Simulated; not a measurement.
**One shape, several levels: Ge2H6 (digermane)**

We compute a comparison of 6 runs (HF/STO-3G, HF/def2-SVP, HF/def2-TZVP, B3LYP/6-31G*, r2SCAN/6-311G**) of Ge2H6 (digermane). 

Program for the calculation: unnamed code.

7 further runs of the same task are left out: 2 that didn't finish, 5 set aside as unsound or not needed. Runs told in other sessions of the task aren't counted.

## 1. The molecule

Ge2H6 has 8 atoms, charge 0, and is taken as a singlet. SMILES: `[GeH3][GeH3]`. The coordinates come from a PBE0-D4/def2-TZVP relaxation.

Bond lengths: Ge1–Ge2 2.420 Å, Ge1–H3 1.537 Å, Ge1–H4 1.537 Å, Ge1–H5 1.537 Å, Ge2–H6 1.537 Å, Ge2–H7 1.537 Å, Ge2–H8 1.537 Å. Some angles: Ge1–Ge2–H6 110.3°, Ge1–Ge2–H7 110.3°, Ge1–Ge2–H8 110.3°, Ge2–Ge1–H3 110.3°, Ge2–Ge1–H4 110.3°, Ge2–Ge1–H5 110.3°, H6–Ge2–H7 108.6°, H6–Ge2–H8 108.6°, H7–Ge2–H8 108.6°, H3–Ge1–H4 108.6°.

## 2. Energy and forces at HF/STO-3G (run 1)

The input, run.yaml:

```yaml
crystal:
  periodic: [false, false, false]
  atoms:
    - {symbol: Ge, position_ang: [-0.569150, 0.281910, -1.029950]}
    - {symbol: Ge, position_ang: [0.569150, -0.281910, 1.029950]}
    - {symbol: H, position_ang: [-0.360530, -0.825230, -2.075830]}
    - {symbol: H, position_ang: [-2.077470, 0.442320, -0.780090]}
    - {symbol: H, position_ang: [-0.023210, 1.601970, -1.597890]}
    - {symbol: H, position_ang: [0.367430, 0.829100, 2.073090]}
    - {symbol: H, position_ang: [2.076310, -0.450460, 0.778490]}
    - {symbol: H, position_ang: [0.017470, -1.597700, 1.602230]}
basis:
  gaussian:
    orbitals: STO-3G
hamiltonian:
  xc: hf
accuracy: high
output: {forces: true, orbitals: {seedname: orbitals}}
```

The run is started by

```bash
$ dft run run.yaml --threads 1 --pin off --max-ram 3480MiB --events-out events.jsonl --progress --plain --runs-dir runs
```

Output:

```text
Warning: RAYON_NUM_THREADS=1 ignored (pool sized by the plan → 1); use --threads N
Functional definition: HF
  name "HF"
  exchange = exact_x
  correlation = 0
615 factors; integrals over basis functions are off by at most 5.8e-9 eV
mean field evaluation 1: about -111757.7111 eV, gradient 7.9e0 eV
mean field evaluation 2: about -111757.7165 eV, gradient 7.8e0 eV
mean field evaluation 4: about -111758.0897 eV, gradient 2.6e-1 eV
mean field evaluation 8: about -111758.0906 eV, gradient 1.5e-4 eV
mean field -111758.09057387 eV, -4107.0340762351 hartree, gradient 8.8e-8 eV, S^2 0.000000; 0 other end points of the search recorded, 0 dependent functions left out
the calculation of the forces begins
reference -111758.09057387 eV, -4107.0340762351 hartree; 35, 35 occupied and 7, 7 virtual orbitals, 615 factors
Total energy: -111758.09057387 eV, -4107.0340762351 hartree
Atom 0 at    -0.569150     0.281910    -1.029950 Å, force    -0.546467     0.270591    -0.988333 eV/Å
Atom 1 at     0.569150    -0.281910     1.029950 Å, force     0.546378    -0.270476     0.988421 eV/Å
Atom 2 at    -0.360530    -0.825230    -2.075830 Å, force    -0.310284     1.527912     1.387374 eV/Å
Atom 3 at    -2.077470     0.442320    -0.780090 Å, force     2.040591    -0.207331    -0.386659 eV/Å
Atom 4 at    -0.023210     1.601970    -1.597890 Å, force    -0.772014    -1.795191     0.733008 eV/Å
Atom 5 at     0.367430     0.829100     2.073090 Å, force     0.300711    -1.533385    -1.383664 eV/Å
Atom 6 at     2.076310    -0.450460     0.778490 Å, force    -2.038891     0.218648     0.388882 eV/Å
Atom 7 at     0.017470    -1.597700     1.602230 Å, force     0.779977     1.789234    -0.739028 eV/Å
Dipole moment:    -0.000000     0.000001     0.000001 e Å
```

Run time: 1 s. Hardware: 1 thread of Arm Neoverse V2, shared host; peak memory 0.094 GiB.

## 3. Energy and forces at HF/def2-SVP (run 2)

The input, input.yaml:

```yaml
basis:
  gaussian:
    orbitals: def2-SVP
crystal:
  periodic: [false, false, false]
  atoms:
    - {symbol: Ge, position_ang: [-0.569150, 0.281910, -1.029950]}
    - {symbol: Ge, position_ang: [0.569150, -0.281910, 1.029950]}
    - {symbol: H, position_ang: [-0.360530, -0.825230, -2.075830]}
    - {symbol: H, position_ang: [-2.077470, 0.442320, -0.780090]}
    - {symbol: H, position_ang: [-0.023210, 1.601970, -1.597890]}
    - {symbol: H, position_ang: [0.367430, 0.829100, 2.073090]}
    - {symbol: H, position_ang: [2.076310, -0.450460, 0.778490]}
    - {symbol: H, position_ang: [0.017470, -1.597700, 1.602230]}
hamiltonian:
  xc: hf
accuracy: high
output: {forces: true, orbitals: {seedname: orbitals}}
```

The run is started by

```bash
$ dft run input.yaml --threads 1 --pin off --max-ram 3480MiB --events-out events.jsonl --progress --plain --runs-dir runs
```

Output:

```text
Warning: RAYON_NUM_THREADS=1 ignored (pool sized by the plan → 1); use --threads N
[... 4 set-up lines as earlier in the session ...]
1990 factors; integrals over basis functions are off by at most 9.7e-9 eV
mean field evaluation 1: about -113026.7667 eV, gradient 1.3e1 eV
mean field evaluation 2: about -113026.7956 eV, gradient 1.3e1 eV
mean field evaluation 4: about -113027.6426 eV, gradient 2.3e0 eV
mean field evaluation 8: about -113027.6528 eV, gradient 2.2e-4 eV
mean field -113027.65284488 eV, -4153.6896291545 hartree, gradient 1.0e-8 eV, S^2 0.000000; 0 other end points of the search recorded, 0 dependent functions left out
the calculation of the forces begins
reference -113027.65284488 eV, -4153.6896291545 hartree; 35, 35 occupied and 59, 59 virtual orbitals, 1990 factors
Total energy: -113027.65284488 eV, -4153.6896291545 hartree
Atom 0 at    -0.569150     0.281910    -1.029950 Å, force    -0.195689     0.096888    -0.353602 eV/Å
Atom 1 at     0.569150    -0.281910     1.029950 Å, force     0.195576    -0.096737     0.353714 eV/Å
Atom 2 at    -0.360530    -0.825230    -2.075830 Å, force    -0.007695     0.024732     0.016338 eV/Å
Atom 3 at    -2.077470     0.442320    -0.780090 Å, force     0.028809    -0.001608    -0.010980 eV/Å
Atom 4 at    -0.023210     1.601970    -1.597890 Å, force    -0.014519    -0.026381     0.006168 eV/Å
Atom 5 at     0.367430     0.829100     2.073090 Å, force     0.007228    -0.025130    -0.016263 eV/Å
Atom 6 at     2.076310    -0.450460     0.778490 Å, force    -0.028618     0.002187     0.011086 eV/Å
Atom 7 at     0.017470    -1.597700     1.602230 Å, force     0.014909     0.026049    -0.006461 eV/Å
Dipole moment:     0.000002    -0.000002    -0.000002 e Å
```

It took 4.8 s on 1 thread of Arm Neoverse V2, shared host; peak memory 0.31 GiB.

## 4. Energy and gradient at HF/def2-TZVP (run 3)

input.yaml, as its differences from that of step 3:

```diff
@@ -1,4 +1 @@
-basis:
-  gaussian:
-    orbitals: def2-SVP
 crystal:
@@ -14,5 +11,8 @@
     - {symbol: H, position_ang: [0.017470, -1.597700, 1.602230]}
+basis:
+  gaussian:
+    orbitals: def2-TZVP
+accuracy: high
+output: {forces: true, orbitals: {seedname: orbitals}}
 hamiltonian:
   xc: hf
-accuracy: high
-output: {forces: true, orbitals: {seedname: orbitals}}
```

The run is started by

```bash
$ dft run input.yaml --threads 1 --pin off --max-ram 3480MiB --events-out events.jsonl --progress --plain --runs-dir runs
```

Output:

```text
Warning: RAYON_NUM_THREADS=1 ignored (pool sized by the plan → 1); use --threads N
[... 4 set-up lines as earlier in the session ...]
2321 factors; integrals over basis functions are off by at most 4.6e-9 eV
mean field evaluation 1: about -113040.9729 eV, gradient 1.4e1 eV
mean field evaluation 2: about -113041.0483 eV, gradient 1.4e1 eV
mean field evaluation 4: about -113042.0247 eV, gradient 3.0e0 eV
mean field evaluation 8: about -113042.0399 eV, gradient 4.2e-4 eV
mean field -113042.03988240 eV, -4154.2183430316 hartree, gradient 2.5e-8 eV, S^2 0.000000; 0 other end points of the search recorded, 0 dependent functions left out
the calculation of the forces begins
reference -113042.03988240 eV, -4154.2183430316 hartree; 35, 35 occupied and 97, 97 virtual orbitals, 2321 factors
Total energy: -113042.03988240 eV, -4154.2183430316 hartree
Atom 0 at    -0.569150     0.281910    -1.029950 Å, force    -0.187528     0.092846    -0.338835 eV/Å
Atom 1 at     0.569150    -0.281910     1.029950 Å, force     0.187414    -0.092696     0.338948 eV/Å
Atom 2 at    -0.360530    -0.825230    -2.075830 Å, force    -0.007242     0.007041    -0.007595 eV/Å
Atom 3 at    -2.077470     0.442320    -0.780090 Å, force    -0.000603     0.002758    -0.012373 eV/Å
Atom 4 at    -0.023210     1.601970    -1.597890 Å, force    -0.008191    -0.001848    -0.009455 eV/Å
Atom 5 at     0.367430     0.829100     2.073090 Å, force     0.006887    -0.007375     0.007626 eV/Å
Atom 6 at     2.076310    -0.450460     0.778490 Å, force     0.000774    -0.002312     0.012452 eV/Å
Atom 7 at     0.017470    -1.597700     1.602230 Å, force     0.008487     0.001585     0.009233 eV/Å
Dipole moment:     0.000002    -0.000002    -0.000002 e Å
```

Wall time 11 s (1 thread of Arm Neoverse V2, shared host); peak memory 0.47 GiB.

Runs 4 to 5 aren't shown in full; the table further down has their settings and results.

## 5. Energy and forces at r2SCAN/6-311G(d,p) (run 6)

The input, molecule.yaml:

```yaml
crystal:
  periodic: [false, false, false]
  atoms:
    - {symbol: Ge, position_ang: [-0.569150, 0.281910, -1.029950]}
    - {symbol: Ge, position_ang: [0.569150, -0.281910, 1.029950]}
    - {symbol: H, position_ang: [-0.360530, -0.825230, -2.075830]}
    - {symbol: H, position_ang: [-2.077470, 0.442320, -0.780090]}
    - {symbol: H, position_ang: [-0.023210, 1.601970, -1.597890]}
    - {symbol: H, position_ang: [0.367430, 0.829100, 2.073090]}
    - {symbol: H, position_ang: [2.076310, -0.450460, 0.778490]}
    - {symbol: H, position_ang: [0.017470, -1.597700, 1.602230]}
basis:
  gaussian: {orbitals: 6-311G_st__st_.json}
hamiltonian: {xc: {name: r2SCAN}}
accuracy: high
output: {forces: true, orbitals: {seedname: orbitals}}
```

The basis set 6-311G** is read from a file made from the Basis Set Exchange's data (not shown).

The run is started by

```bash
$ dft run molecule.yaml --threads 1 --pin off --max-ram 3480MiB --events-out events.jsonl --progress --plain --runs-dir runs
```

Output:

```text
Warning: RAYON_NUM_THREADS=1 ignored (pool sized by the plan → 1); use --threads N
Functional definition: r2SCAN
  name "r2SCAN"
  parameter k0 = 0.174
  parameter k1 = 0.065
  parameter a1 = 4.9479
  exchange = r2scan_x(k0 = k0, k1 = k1, a1 = a1)
  correlation = r2scan_c
2317 factors; integrals over basis functions are off by at most 2.9e-8 eV
mean field evaluation 1: about -113130.5827 eV, gradient 2.5e1 eV
mean field evaluation 2: about -113131.0465 eV, gradient 2.6e1 eV
mean field evaluation 4: about -113131.3983 eV, gradient 9.5e-1 eV
mean field evaluation 8: about -113131.3963 eV, gradient 3.0e-3 eV
mean field evaluation 16: about -113131.3963 eV, gradient 2.9e-7 eV
mean field -113131.39631035 eV, -4157.5021311907 hartree, gradient 3.4e-8 eV, S^2 0.000000; 0 other end points of the search recorded, 0 dependent functions left out
the calculation of the forces begins
reference -113131.39631142 eV, -4157.5021312301 hartree; 35, 35 occupied and 89, 89 virtual orbitals, 2317 factors
Total energy: -113131.39631142 eV, -4157.5021312301 hartree
Atom 0 at    -0.569150     0.281910    -1.029950 Å, force    -0.025793     0.012744    -0.046207 eV/Å
Atom 1 at     0.569150    -0.281910     1.029950 Å, force     0.025689    -0.012605     0.046310 eV/Å
Atom 2 at    -0.360530    -0.825230    -2.075830 Å, force    -0.017837     0.076984     0.064881 eV/Å
Atom 3 at    -2.077470     0.442320    -0.780090 Å, force     0.099369    -0.009006    -0.023364 eV/Å
Atom 4 at    -0.023210     1.601970    -1.597890 Å, force    -0.040561    -0.088265     0.032252 eV/Å
Atom 5 at     0.367430     0.829100     2.073090 Å, force     0.017088    -0.077527    -0.064684 eV/Å
Atom 6 at     2.076310    -0.450460     0.778490 Å, force    -0.099141     0.009914     0.023535 eV/Å
Atom 7 at     0.017470    -1.597700     1.602230 Å, force     0.041186     0.087761    -0.032723 eV/Å
Dipole moment:     0.000001    -0.000002    -0.000001 e Å
```

Run time: 21 s. Hardware: 1 thread of Arm Neoverse V2, shared host; peak memory 0.38 GiB.

## 6. All runs side by side

| run | level | Cartesian functions | energy (Eh) | dipole moment (D) | HOMO energy (eV) | LUMO energy (eV) | wall time |
| --- | --- | --- | --- | --- | --- | --- | --- |
| 1 | HF/STO-3G | no | -4107.034076 | 0.00 | -8.80 | 10.80 | 1 s |
| 2 | HF/def2-SVP | no | -4153.689629 | 0.00 | -10.72 | 3.92 | 4.8 s |
| 3 | HF/def2-TZVP | no | -4154.218343 | 0.00 | -10.69 | 3.47 | 11 s |
| 4 | B3LYP/6-31G* (spherical functions) | no | -4157.123802 | 0.00 | -7.86 | 0.16 | 9.9 s |
| 5 | B3LYP/6-31G* (Cartesian functions) | yes | -4157.133917 | 0.00 | -7.87 | 0.14 | 10 s |
| 6 | r2SCAN/6-311G** | no | -4157.502131 | 0.00 | -7.40 | -0.22 | 21 s |

## 7. Summary of results

```
                       quantity           value
            run 6: total energy  -4157.50213 Eh
           run 6: dipole moment          0.00 D
             run 6: HOMO energy        -7.40 eV
             run 6: LUMO energy        -0.22 eV
           run 6: HOMO–LUMO gap         7.19 eV
run 6: largest force on an atom      0.102 eV/Å
```

The HOMO–LUMO gap runs from 7.19 eV (r2SCAN/6-311G**) to 19.60 eV (HF/STO-3G). The two ends differ in method and basis. Totals of different functionals can't be ranked against each other. In run 1 the basis is minimal, so the values are rough. All runs together took 58 s, the longest 21 s.
